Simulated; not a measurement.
# Cu2Cl2O: a trial structure relaxed, part 2 of 2

Aim: relax Cu2Cl2O from this start, ThCr2Si2 type (I4/mmm, No. 139), and see where it ends.

DFT PBE, scalar-relativistic, plane waves, PAW. The steps go on from the part before.

## (4) Full relaxation

Contents of input.yaml:

```yaml
crystal:
  lattice:
    - [-2.0431762407, 2.0431762407, 5.6522159885]
    - [2.0431762407, -2.0431762407, 5.6522159885]
    - [2.0431762407, 2.0431762407, -5.6522159885]
  atoms:
    - { symbol: Cu, position: [0.25, 0.75, 0.5] }
    - { symbol: Cu, position: [0.75, 0.25, 0.5] }
    - { symbol: Cl, position: [0.6435960628, 0.6435960628, 0.0] }
    - { symbol: Cl, position: [0.3564039372, 0.3564039372, 0.0] }
    - { symbol: O, position: [0.0, 0.0, 0.0], spin: 1.75 }
basis:
  ecutwfc: 420
kpoints:
  mp_grid: { grid: [14, 14, 14] }
hamiltonian:
  xc: pbe
scf:
  occupations: { method: gaussian, width: 0.1 }
output:
  forces: true
  stress: true
  eigenvalues: true
  populations: true
magnetization:
  spin_polarized: true
relax:
  adjacent_minimum: "off"
  f_tol: 0.01
  max_steps: 80
  cell: { stress_tol: 0.05 }
```

The run is started by

```
dft run input.yaml --threads 1 --pin off --max-ram 2560MiB --backend cpu --events-out ev --progress --plain --runs-dir out
```

Log:

```text
Warning: RAYON_NUM_THREADS=1 ignored (pool sized by the plan → 1); use --threads N
basis.fft_grid_basis auto: the FFT boxes are laid along the combinations [[1, 0, 1], [0, 1, 1], [0, 0, 1]] of the cell's own vectors, 4.086, 4.086 and 6.348 Å long. The dense box has 30×30×45 points. Along the cell's own vectors, as sized, it would have 45×45×45, 2.25 times as many. Of the 16 symmetry operations that the crystal satisfies within crystal.symmetry.tolerance (time reversal apart; of a slab, those that keep its plane) the dense box along the cell's own vectors carries 16, and the one as laid loses 12 of those. basis.fft_grid_basis: typed keeps the cell's own vectors: state it where this run's energies or levels are differenced outside the engine with another run's, or held beside a run that keeps those vectors.
Engine: dft, aarch64-unknown-linux-gnu
Pseudopotentials: kind: paw
Pseudopotential: Cu, paw, valence charge 19, recommended cutoff 420 eV (normal), Cu.paw
Pseudopotential: Cl, paw, valence charge 7, recommended cutoff 420 eV (normal), Cl.paw
Pseudopotential: O, paw, valence charge 6, recommended cutoff 420 eV (normal), O.paw
Functional definition: PBE
  parameter kappa = 0.804
  parameter beta = 0.06672455060314922
  exchange = pbe_x(kappa = kappa, mu = beta*pi^2/3)
  correlation = pbe_c(beta = beta)
Crystal: 5 atoms, lattice volume = 94.382 Å³
Basis set: ecut = 420 eV, 1847 PW (Γ), FFT grids on a1+a3, a2+a3, a3, exchange–correlation on 60×60×90 points (8 copies of the dense FFT grid, shifted against one another)
Bands: 36, of which v1, the nominal top of the filled ones, is band 29 counted from 1 (28 counted from 0)
Symmetry: 16 space group operations
Space group: I4/mmm (ITA 139), of the structure as read, at distance tolerance 4.6e-5 Å
Magnetic group: BNS 139.531 (UNI 1191), of the structure as read, at distance tolerance 4.6e-5 Å
k-points: 244 of 2744
Non-local potential: Cu, projectors of the file, l = 0: 3, l = 1: 2, l = 2: 3, l = 3: 1
Non-local potential: Cl, projectors of the file, l = 0: 2, l = 1: 2, l = 2: 2
Non-local potential: O, projectors of the file, l = 0: 2, l = 1: 2, l = 2: 1
PAW form: soft (Blöchl's): semilocal exchange-correlation on the pseudo side does not see the compensation charge
PAW one-centre angular grid: Cu, 590 points (default); XC on 64 Gauss nodes
PAW one-centre angular grid: Cl, 110 points (default); XC on 64 Gauss nodes
PAW one-centre angular grid: O, 110 points (default); XC on 64 Gauss nodes
Starting moments: Σ|m| = 1.75 μB on 1 of 5 sites
Initial wavefunctions: pseudopotential atomic-orbital guess
Functional: x = pbe(κ = 0.804, μ = 0.2195149727645171), c = pbe(β = 0.06672455060314922)
SCF iter   1: F=—  HF=-15978.840611 eV  |F-HF|=—  |Δ(HF+E_count)|=         —  Δρ=7.99e-2 (↑6.47e-2 ↓7.99e-2)  dr2=2.70e1  dr2_m=2.09e-1  M=2.069 μB ∫|m|=2.349 μB  β_m=1.00  ethr=3.10e-3  ⟨swp⟩=7.2  Hψ=74760  notcnv=0
preconditioner: auto → Kerker (q_TF=auto, 2.516 Å⁻¹)  [metal: Δε(μ)=0.004 eV  Ē_g=10.943 eV  σ=0.100 eV  W_gap=0.02  n_scr=32 (ndim 8)  ℏωp=24.8 eV  f_vac=0.086  D(μ)=2.64/eV (n_scr^D=16)]
spin=Collinear: Kerker preconditioning applied to the charge; magnetization (m = ρ↑ − ρ↓) channel mixes plain (no charge-response kernel on spin).
SCF iter   2: F=—  HF=-15974.828922 eV  |F-HF|=—  |Δ(HF+E_count)|=    4.01e0  Δρ=3.91e-2 (↑2.75e-2 ↓3.91e-2)  dr2=8.15e0  dr2_m=1.52e-1  M=2.000 μB ∫|m|=2.108 μB  β_m=0.30  ethr=3.10e-3  ⟨swp⟩=3.0  Hψ=39787  notcnv=0  defer=896
SCF iter   3: F=—  HF=-15973.464836 eV  |F-HF|=—  |Δ(HF+E_count)|=    1.36e0  Δρ=2.61e-2 (↑1.48e-2 ↓2.61e-2)  dr2=3.11e0  dr2_m=1.32e-1  M=2.000 μB ∫|m|=2.062 μB  β_m=0.30  ethr=3.10e-3  ⟨swp⟩=2.5  Hψ=30424  notcnv=0  defer=930
SCF iter   4: F=—  HF=-15973.737838 eV  |F-HF|=—  |Δ(HF+E_count)|=   2.73e-1  Δρ=1.35e-1 (↑5.80e-2 ↓1.35e-1)  dr2=3.27e1  dr2_m=2.64e0  M=0.253 μB ∫|m|=0.560 μB  β_m=0.30  ethr=3.10e-3  ⟨swp⟩=2.9  Hψ=33387  notcnv=0  defer=909
SCF iter   5: F=—  HF=-15973.484930 eV  |F-HF|=—  |Δ(HF+E_count)|=   2.53e-1  Δρ=3.98e-2 (↑2.08e-2 ↓3.98e-2)  dr2=4.08e0  dr2_m=3.48e-1  M=2.000 μB ∫|m|=2.036 μB  β_m=1.00  ethr=3.10e-3  ⟨swp⟩=2.9  Hψ=34883  notcnv=0  defer=767
SCF iter   6: F=—  HF=-15972.978836 eV  |F-HF|=—  |Δ(HF+E_count)|=   5.06e-1  Δρ=1.42e-2 (↑1.42e-2 ↓1.38e-2)  dr2=1.28e0  dr2_m=9.43e-3  M=2.000 μB ∫|m|=2.043 μB  β_m=0.30  ethr=3.10e-3  ⟨swp⟩=2.7  Hψ=34450  notcnv=0  defer=770
SCF iter   7: F=—  HF=-15973.271058 eV  |F-HF|=—  |Δ(HF+E_count)|=   2.92e-1  Δρ=2.20e-2 (↑2.02e-2 ↓2.20e-2)  dr2=2.51e0  dr2_m=4.46e-3  M=2.000 μB ∫|m|=2.045 μB  β_m=1.00  ethr=2.22e-3  ⟨swp⟩=2.0  Hψ=23878  notcnv=0  defer=910
SCF iter   8: F=—  HF=-15973.159371 eV  |F-HF|=—  |Δ(HF+E_count)|=   1.12e-1  Δρ=2.28e-2 (↑2.28e-2 ↓2.28e-2)  dr2=2.28e0  dr2_m=1.83e-4  M=2.000 μB ∫|m|=2.042 μB  β_m=0.30  ethr=2.22e-3  ⟨swp⟩=1.1  Hψ=17020  notcnv=0  defer=909
SCF iter   9: F=—  HF=-15973.035469 eV  |F-HF|=—  |Δ(HF+E_count)|=   1.24e-1  Δρ=1.86e-2 (↑1.86e-2 ↓1.80e-2)  dr2=1.55e0  dr2_m=6.94e-4  M=2.000 μB ∫|m|=2.040 μB  β_m=0.30  ethr=2.22e-3  ⟨swp⟩=1.6  Hψ=21884  notcnv=0  defer=923
SCF iter  10: F=—  HF=-15972.918922 eV  |F-HF|=—  |Δ(HF+E_count)|=   1.17e-1  Δρ=1.40e-2 (↑1.40e-2 ↓1.03e-2)  dr2=7.37e-1  dr2_m=3.75e-3  M=1.996 μB ∫|m|=2.036 μB  β_m=0.30  ethr=2.22e-3  ⟨swp⟩=1.8  Hψ=17861  notcnv=0  defer=924
SCF iter  11: F=—  HF=-15972.872779 eV  |F-HF|=—  |Δ(HF+E_count)|=   4.61e-2  Δρ=1.06e-2 (↑1.06e-2 ↓2.94e-3)  dr2=2.41e-1  dr2_m=1.41e-2  M=1.971 μB ∫|m|=2.015 μB  β_m=0.30  ethr=1.27e-3  ⟨swp⟩=1.2  Hψ=21042  notcnv=0  defer=882
SCF iter  12: F=—  HF=-15972.875015 eV  |F-HF|=—  |Δ(HF+E_count)|=   2.24e-3  Δρ=9.32e-3 (↑9.32e-3 ↓2.20e-3)  dr2=1.73e-1  dr2_m=1.18e-2  M=1.966 μB ∫|m|=2.011 μB  β_m=0.30  ethr=4.16e-4  ⟨swp⟩=1.0  Hψ=17209  notcnv=0  defer=861
SCF iter  13: F=—  HF=-15972.895948 eV  |F-HF|=—  |Δ(HF+E_count)|=   2.09e-2  Δρ=2.77e-2 (↑4.57e-3 ↓2.77e-2)  dr2=8.81e-1  dr2_m=2.00e-1  M=1.768 μB ∫|m|=1.835 μB  β_m=0.30  ethr=2.99e-4  ⟨swp⟩=1.9  Hψ=18524  notcnv=0  defer=861
SCF iter  14: F=—  HF=-15972.889341 eV  |F-HF|=—  |Δ(HF+E_count)|=   6.61e-3  Δρ=7.09e-3 (↑2.89e-3 ↓7.09e-3)  dr2=2.88e-2  dr2_m=2.11e-2  M=1.915 μB ∫|m|=1.966 μB  β_m=1.00  ethr=2.99e-4  ⟨swp⟩=1.6  Hψ=22189  notcnv=0  defer=799
SCF iter  15: F=—  HF=-15972.918652 eV  |F-HF|=—  |Δ(HF+E_count)|=   2.93e-2  Δρ=2.41e-2 (↑4.73e-3 ↓2.41e-2)  dr2=1.12e0  dr2_m=8.44e-2  M=1.828 μB ∫|m|=1.890 μB  β_m=0.30  ethr=4.97e-5  ⟨swp⟩=1.5  Hψ=19685  notcnv=0  defer=774
Mixer restart at iter 15: flushing history
spin-set hold released at iteration 15 (site moments' squared step at or under half its running peak, from the soft ceiling on): the magnetisation degrees of freedom join the quasi-Newton model from the next iteration; the mixer history was flushed
SCF iter  16: F=—  HF=-15972.974837 eV  |F-HF|=—  |Δ(HF+E_count)|=   5.62e-2  Δρ=2.78e-2 (↑7.30e-3 ↓2.78e-2)  dr2=1.02e0  dr2_m=1.16e-1  M=1.999 μB ∫|m|=2.044 μB  β_m=0.19  ethr=4.97e-5  ⟨swp⟩=2.0  Hψ=33685  notcnv=0  defer=774
SCF iter  17: F=—  HF=-15972.897549 eV  |F-HF|=—  |Δ(HF+E_count)|=   7.73e-2  Δρ=1.11e-2 (↑2.92e-3 ↓1.11e-2)  dr2=1.40e-1  dr2_m=2.29e-2  M=1.980 μB ∫|m|=2.027 μB  β_m=0.61  ethr=4.97e-5  ⟨swp⟩=2.0  Hψ=33893  notcnv=0  defer=774
SCF iter  18: F=—  HF=-15972.892774 eV  |F-HF|=—  |Δ(HF+E_count)|=   4.77e-3  Δρ=2.63e-3 (↑1.01e-3 ↓2.63e-3)  dr2=1.82e-2  dr2_m=1.48e-3  M=1.959 μB ∫|m|=2.013 μB  β_m=0.66  ethr=4.97e-5  ⟨swp⟩=2.0  Hψ=26407  notcnv=0  defer=774
SCF iter  19: F=—  HF=-15972.893266 eV  |F-HF|=—  |Δ(HF+E_count)|=   4.92e-4  Δρ=3.92e-3 (↑7.04e-4 ↓3.92e-3)  dr2=2.46e-2  dr2_m=2.58e-3  M=1.970 μB ∫|m|=2.029 μB  β_m=0.70  ethr=3.15e-5  ⟨swp⟩=1.6  Hψ=20788  notcnv=0  defer=774
SCF iter  20: F=—  HF=-15972.892386 eV  |F-HF|=—  |Δ(HF+E_count)|=   8.80e-4  Δρ=7.89e-4 (↑2.59e-4 ↓7.89e-4)  dr2=1.48e-3  dr2_m=1.01e-4  M=1.976 μB ∫|m|=2.034 μB  β_m=0.65  ethr=3.15e-5  ⟨swp⟩=1.0  Hψ=16794  notcnv=0  defer=774
SCF iter  21: F=—  HF=-15972.892359 eV  |F-HF|=—  |Δ(HF+E_count)|=   2.75e-5  Δρ=5.14e-4 (↑1.69e-4 ↓5.14e-4)  dr2=6.59e-4  dr2_m=4.29e-5  M=1.976 μB ∫|m|=2.034 μB  β_m=0.60  ethr=2.55e-6  ⟨swp⟩=1.0  Hψ=16923  notcnv=0  defer=774
SCF iter  22: F=—  HF=-15972.892338 eV  |F-HF|=—  |Δ(HF+E_count)|=   2.12e-5  Δρ=1.99e-4 (↑8.43e-5 ↓1.99e-4)  dr2=7.72e-5  dr2_m=6.96e-6  M=1.976 μB ∫|m|=2.033 μB  β_m=0.78  ethr=1.14e-6  ⟨swp⟩=1.0  Hψ=16794  notcnv=0  defer=774
SCF iter  23: F=—  HF=-15972.892347 eV  |F-HF|=—  |Δ(HF+E_count)|=   9.70e-6  Δρ=4.65e-5 (↑2.38e-5 ↓4.65e-5)  dr2=4.30e-6  dr2_m=4.00e-7  M=1.975 μB ∫|m|=2.033 μB  β_m=0.89  ethr=1.33e-7  ⟨swp⟩=1.0  Hψ=16863  notcnv=0  defer=774
SCF iter  24: F=—  HF=-15972.892348 eV  |F-HF|=—  |Δ(HF+E_count)|=   1.31e-7  Δρ=6.02e-6 (↑2.51e-6 ↓6.02e-6)  dr2=7.43e-8  dr2_m=1.04e-8  M=1.975 μB ∫|m|=2.033 μB  β_m=0.95  ethr=1.72e-10  ⟨swp⟩=9.7  Hψ=76671  notcnv=0
iter 25 did not close the SCF: its close was put off until two iterations running show no level that it waits for move by more than its bar (scf_convergence_deferred on its scf_iter line)
SCF iter  25: F=-15972.892348 eV  HF=-15972.892348 eV  |F-HF|=6.45e-9  |Δ(HF+E_count)|=   4.99e-8  Δρ=9.92e-7 (↑9.92e-7 ↓9.41e-7)  dr2=6.48e-9  dr2_m=9.16e-11  M=1.975 μB ∫|m|=2.033 μB  β_m=0.97  ethr=1.28e-10  ⟨swp⟩=3.5  Hψ=46230  notcnv=0
SCF iter  26: F=-15972.892348 eV  HF=-15972.892348 eV  |F-HF|=1.45e-9  |Δ(HF+E_count)|=   8.57e-9  Δρ=1.25e-6 (↑3.40e-7 ↓1.25e-6)  dr2=2.58e-9  dr2_m=2.44e-10  M=1.975 μB ∫|m|=2.033 μB  ethr=1.12e-11  ⟨swp⟩=1.4  Hψ=48062  notcnv=0
SCF 1 converged in 26 iterations: F = -15972.892348 eV  dr2 = 2.58e-9
relax step   1: F+E_penalty+E_count = -15972.89234759 eV  Δ(F+E_penalty+E_count) = +0.000e0 eV  max|allowed force component| = 6.803e-3 eV/Å  Δτ_max = 0.0000 Å  P = +0.130 GPa  Ω = 94.382 Å³  (26 SCF iters, dr2 threshold 1.00e-7 eV, accepted)
[... from here on, the SCF cycles and remarks between the steps are left out ...]
relax step   2: F+E_penalty+E_count = -15972.89218140 eV  Δ(F+E_penalty+E_count) = +1.662e-4 eV  max|allowed force component| = 1.993e-2 eV/Å  Δτ_max = 0.0071 Å  P = +0.073 GPa  Ω = 94.926 Å³  energy of the carried Pulay correction = -7.288e-4 eV  (11 SCF iters, dr2 threshold 1.78e-7 eV, accepted)
relax step   3: F+E_penalty+E_count = -15972.89206954 eV  Δ(F+E_penalty+E_count) = +1.119e-4 eV  max|allowed force component| = 2.001e-2 eV/Å  Δτ_max = 0.0006 Å  P = +0.027 GPa  Ω = 95.106 Å³  energy of the carried Pulay correction = -9.951e-4 eV  (9 SCF iters, dr2 threshold 5.65e-8 eV, accepted)
relax step   4: F+E_penalty+E_count = -15972.89199292 eV  Δ(F+E_penalty+E_count) = +7.662e-5 eV  max|allowed force component| = 5.767e-3 eV/Å  Δτ_max = 0.0037 Å  P = -0.100 GPa  Ω = 95.380 Å³  energy of the carried Pulay correction = -1.527e-3 eV  (11 SCF iters, dr2 threshold 2.50e-8 eV, accepted)
relax step   5: F+E_penalty+E_count = -15972.89262651 eV  Δ(F+E_penalty+E_count) = -6.336e-4 eV  max|allowed force component| = 1.301e-2 eV/Å  Δτ_max = 0.0044 Å  P = -0.010 GPa  Ω = 95.066 Å³  energy of the carried Pulay correction = -1.286e-3 eV  (10 SCF iters, dr2 threshold 4.65e-8 eV, accepted)
relax step   6: F+E_penalty+E_count = -15972.89393124 eV  Δ(F+E_penalty+E_count) = -1.305e-3 eV  max|allowed force component| = 1.342e-2 eV/Å  Δτ_max = 0.0296 Å  P = -0.020 GPa  Ω = 94.267 Å³  energy of the carried Pulay correction = -1.512e-3 eV  (15 SCF iters, dr2 threshold 1.06e-8 eV, accepted)
relax step   7: F+E_penalty+E_count = -15972.89385496 eV  Δ(F+E_penalty+E_count) = +7.628e-5 eV  max|allowed force component| = 1.242e-3 eV/Å  Δτ_max = 0.0035 Å  P = +0.004 GPa  Ω = 94.386 Å³  energy of the carried Pulay correction = -1.619e-3 eV  (9 SCF iters, dr2 threshold 1.13e-8 eV, accepted)
relax step   8: F+E_penalty+E_count = -15972.89381996 eV  Δ(F+E_penalty+E_count) = +3.501e-5 eV  max|allowed force component| = 3.306e-4 eV/Å  Δτ_max = 0.0010 Å  P = -0.001 GPa  Ω = 94.367 Å³  energy of the carried Pulay correction = -1.655e-3 eV  (14 SCF iters, accepted)
relax step   9: F+E_penalty+E_count = -15972.89824577 eV  Δ(F+E_penalty+E_count) = -4.426e-3 eV  max|allowed force component| = 6.234e-4 eV/Å  Δτ_max = 0.0000 Å  P = +0.063 GPa  Ω = 94.367 Å³  stress off target by 2.05e-1 GPa  SCF on the basis re-selected at this cell (its energy is not comparable with the rows above)  (19 SCF iters)
relax step  10: F+E_penalty+E_count = -15972.89890892 eV  Δ(F+E_penalty+E_count) = -6.631e-4 eV  max|allowed force component| = 1.796e-2 eV/Å  Δτ_max = 0.0134 Å  P = +0.017 GPa  Ω = 94.129 Å³  energy of the carried Pulay correction = -7.167e-4 eV  (13 SCF iters, dr2 threshold 1.05e-7 eV, accepted)
relax step  11: F+E_penalty+E_count = -15972.89897617 eV  Δ(F+E_penalty+E_count) = -6.725e-5 eV  max|allowed force component| = 6.494e-3 eV/Å  Δτ_max = 0.0086 Å  P = +0.027 GPa  Ω = 94.484 Å³  energy of the carried Pulay correction = -8.507e-4 eV  (11 SCF iters, dr2 threshold 2.02e-8 eV, accepted)
relax step  12: F+E_penalty+E_count = -15972.89893037 eV  Δ(F+E_penalty+E_count) = +4.581e-5 eV  max|allowed force component| = 1.635e-3 eV/Å  Δτ_max = 0.0013 Å  P = +0.010 GPa  Ω = 94.477 Å³  energy of the carried Pulay correction = -9.267e-4 eV  (13 SCF iters, accepted)
relax step  13: F+E_penalty+E_count = -15972.90032159 eV  Δ(F+E_penalty+E_count) = -1.391e-3 eV  max|allowed force component| = 1.756e-3 eV/Å  Δτ_max = 0.0000 Å  P = +0.030 GPa  Ω = 94.477 Å³  stress off target by 8.26e-2 GPa  SCF on the basis re-selected at this cell (its energy is not comparable with the rows above)  (13 SCF iters)
relax step  14: F+E_penalty+E_count = -15972.90015590 eV  Δ(F+E_penalty+E_count) = +1.657e-4 eV  max|allowed force component| = 1.327e-3 eV/Å  Δτ_max = 0.0010 Å  P = +0.004 GPa  Ω = 94.558 Å³  energy of the carried Pulay correction = -3.161e-4 eV  (9 SCF iters, dr2 threshold 1.70e-8 eV, accepted)
relax step  15: F+E_penalty+E_count = -15972.90048810 eV  Δ(F+E_penalty+E_count) = -3.322e-4 eV  max|allowed force component| = 1.307e-3 eV/Å  Δτ_max = 0.0000 Å  P = +0.007 GPa  Ω = 94.558 Å³  stress off target by 2.06e-2 GPa  SCF on the basis re-selected at this cell (its energy is not comparable with the rows above)  (9 SCF iters)
basis re-selected at this cell: Δ(F+E_penalty+E_count) = -3.322e-4 eV, ΔP = +0.004 GPa vs the last step (what re-selecting the basis moved, of the pressure what is left beyond the Pulay correction that the steps carried, after the strain that the cell walked since its last selection, with what the two solves' SCF thresholds leave and, on support functions, any second-order correction that the steps lacked; it is no measure of the basis error at this ecutwfc). This SCF's stress stands 2.06e-2 GPa from its target on what of the cell is left free (relax.cell.stress_tol is 5.00e-2 GPa) and its largest allowed force component is 1.31e-3 eV/Å (relax.f_tol is 1.00e-2 eV/Å): within both
SCF converged after 9 iterations
Magnetization: 1.9939 μB (29.9969 up, 28.0031 down)
Absolute magnetization: 2.0397 μB (∫|ρ↑−ρ↓|, with the PAW one-centre terms)
Spin contamination: 0.0104 ħ² per cell (⟨S²⟩ above its minimum at these occupations)
Per-site moments (μB) at R_I (Å): [(0.10694553111465516, 0.9812596802074111), (0.10694553111465532, 0.9812596802074111), (0.053811403282470825, 0.9812596802074111), (0.05381140328247092, 0.9812596802074111), (1.6528782002005784, 1.3485931323902927)]
Free energy (F): -15972.900488 eV
Harris-Foulkes:  -15972.900488 eV  (|F-HF|=0.00e0)
Internal energy: -15972.889762 eV  (E = F + TS)
E sigma→0 (E₀):  -15972.895125 eV
Entropy (-TS):   -0.010726 eV (-2.145 meV/atom)
Fermi energy:    5.371638 eV
--- Per-component energies (eV) ---
  E_band       = -1138.896010
  E_kinetic    = 1087.364133
  E_local      = -14096.499596  (includes V_loc(G=0)·N_el)
  E_nonlocal   = 917.699885
  E_hartree    = 6244.939690
  E_xc         = -458.514808
  E_vxc        = -557.658215  (∫ρ·V_xc dr)
  E_paw        = -4827.266333  (= ΣΔE_a)
  E_vpaw       = -979.684439  (= ΣTr[D̂ρ^β])
  E_aug_tail   = 0.002923  (compensation charges beyond the density's cutoff)
  E_ewald      = -4840.615658
  E_smearing   = -0.010726  (= −TS)
  E_closure    = 0.000000  (closes the sum)
  Σ components = -15972.900488   (vs F -15972.900488, Δ=0.00e0)
--- Forces (eV/Å), atoms counted from 1 ---
  atom   1  Cu    -0.00000000     0.00000000     0.00000000
  atom   2  Cu    -0.00000000     0.00000000     0.00000000
  atom   3  Cl     0.00000000     0.00000000     0.00130726
  atom   4  Cl     0.00000000     0.00000000    -0.00130726
  atom   5  O     -0.00000000     0.00000000     0.00000000
  max |Σ_I F_I| component: 2.78e-17 eV/Å
--- Stress (GPa, compression-positive) ---
        0.000688       0.000000       0.000000
        0.000000       0.000688       0.000000
        0.000000      -0.000000       0.020595
  P = ⅓ Tr σ = 0.0073 GPa (0.073 kbar)
--- Band table (eV; the first three rows and the last of 488) ---
  k-point 0 ↑: bands = ["-105.8143", "-105.8116", "-63.2584", "-63.2584", "-63.2391", "-63.2391", "-63.1947", "-63.1912", "-12.3984", "-10.8249", "-10.3546", "-0.4601", "0.7613", "0.7613", "0.9342", "0.9750", "0.9750", "2.2436", "2.2436", "2.9754", "3.5978", "4.0537", "4.1393", "4.3187", "4.4850", "4.4850", "4.7315", "5.1316", "5.2240", "5.2240", "7.1424", "10.1289", "10.2307", "11.9474", "12.4470", "12.4470"]
[... 3 lines left out ...]
--- Relaxed structure (12 steps of the walk, 12 accepted, 3 SCFs on fresh bases) ---
  F+E_penalty+E_count = -15972.90048810 eV   max|allowed force component| = 1.307e-3 eV/Å   (the final SCF, on the basis selected at the relaxed cell)
  cell:  # Å, volume = 94.5579 Å³
    - [-1.9677491353410765, 1.9677491353410765, 6.105181505984319]
    - [1.9677491353410765, -1.9677491353410765, 6.105181505984319]
    - [1.9677491353410765, 1.9677491353410765, -6.105181505984319]
  atoms:
    - { symbol: Cu, position: [0.24999999999999992, 0.75, 0.49999999999999994] }
    - { symbol: Cu, position: [0.75, 0.24999999999999992, 0.49999999999999994] }
    - { symbol: Cl, position: [0.6405292572751364, 0.6405292572751364, -4.165741838246507e-34] }
    - { symbol: Cl, position: [0.35947074272486357, 0.35947074272486357, -2.978445249362912e-34] }
    - { symbol: O, position: [-3.8363791287927537e-20, -3.836379128792699e-20, 5.000281570603263e-34] }
--- Löwdin populations: 5 sites ---
  site symbol       q [e]    m [muB]
     0     Cu     18.3465     0.0935
     1     Cu     18.3465     0.0935
     2     Cl      7.3532     0.0633
     3     Cl      7.3532     0.0633
     4      O      6.2696     1.6910
  spilling = 0.005707 (of n_electrons = 58.000000)
```

Wall time 33 min (1 thread of Arm Neoverse V1, shared host); peak memory 1.2 GiB.

The steps of the relaxation:

| step | E - E(step 1) (eV/cell) | largest force component (eV/Å) | pressure (GPa) | volume (Å³) |
| --- | --- | --- | --- | --- |
| 1 | 0.0000 | 0.0068 | 0.13 | 94.38 |
| 2 | 0.0002 | 0.0199 | 0.07 | 94.93 |
| 3 | 0.0003 | 0.0200 | 0.03 | 95.11 |
| 4 | 0.0004 | 0.0058 | -0.10 | 95.38 |
| 5 | -0.0003 | 0.0130 | -0.01 | 95.07 |
| 6 | -0.0016 | 0.0134 | -0.02 | 94.27 |
| 7 | -0.0015 | 0.0012 | 0.00 | 94.39 |
| 8 | -0.0015 | 0.0003 | 0.00 | 94.37 |
| 9 | -0.0059 | 0.0006 | 0.06 | 94.37 |
| 10 | -0.0066 | 0.0180 | 0.02 | 94.13 |
| 11 | -0.0066 | 0.0065 | 0.03 | 94.48 |
| 12 | -0.0066 | 0.0016 | 0.01 | 94.48 |
| 13 | -0.0080 | 0.0018 | 0.03 | 94.48 |
| 14 | -0.0078 | 0.0013 | 0.00 | 94.56 |
| 15 | -0.0081 | 0.0013 | 0.01 | 94.56 |

Step 1 is the start. Steps 9, 13, 15 each repeat the geometry before them on a plane-wave basis chosen anew, so the energy can jump there without any move.

Lengths and angles in the start's conventional setting:

|  | before | after | change |
| --- | --- | --- | --- |
| a (Å) | 4.086 | 3.935 | -3.7 % |
| b (Å) | 4.086 | 3.935 | -3.7 % |
| c (Å) | 11.304 | 12.210 | +8.0 % |
| volume (Å³/atom) | 18.88 | 18.91 | +0.2 % |
| shortest distance (Å) | 2.371 | 2.379 | +0.3 % |
| space group (0.01 Å) | I4/mmm | I4/mmm | same |

Forces and stress were held to the start's 16 operations: a distortion of lower symmetry was not tested.

By site:

| atom | moment in the atom's sphere (μB) | Löwdin electrons |
| --- | --- | --- |
| Cu1 | 0.11 | 18.35 |
| Cu2 | 0.11 | 18.35 |
| Cl3 | 0.05 | 7.35 |
| Cl4 | 0.05 | 7.35 |
| O5 | 1.65 | 6.27 |

The Löwdin counts miss 0.33 of the 58 electrons, which the atomic orbitals do not span, so they are no charges.

## (5) Results

What follows sums up all 2 parts. Changes of volume or cell count from the first structure of part 1.

Formation energies count from the elements, computed with the same settings in runs not shown here.

| quantity | value |
| --- | --- |
| cell (conventional) | a = 3.935 Å, b = 3.935 Å, c = 12.210 Å, α = 90.00°, β = 90.00°, γ = 90.00° |
| space group | I4/mmm (No. 139) |
| volume | 18.91 Å³/atom |
| gap on the mesh | none (metal) |
| formation energy from the elements | +0.262 eV/atom |
| largest moment | 1.65 μB |

The space group stayed I4/mmm, and from the first guess the volume went from 17.22 to 18.91 Å³/atom. The formation energy of +0.26 eV/atom is positive, so the elements lie lower than this structure; another structure of the compound can lie lower.
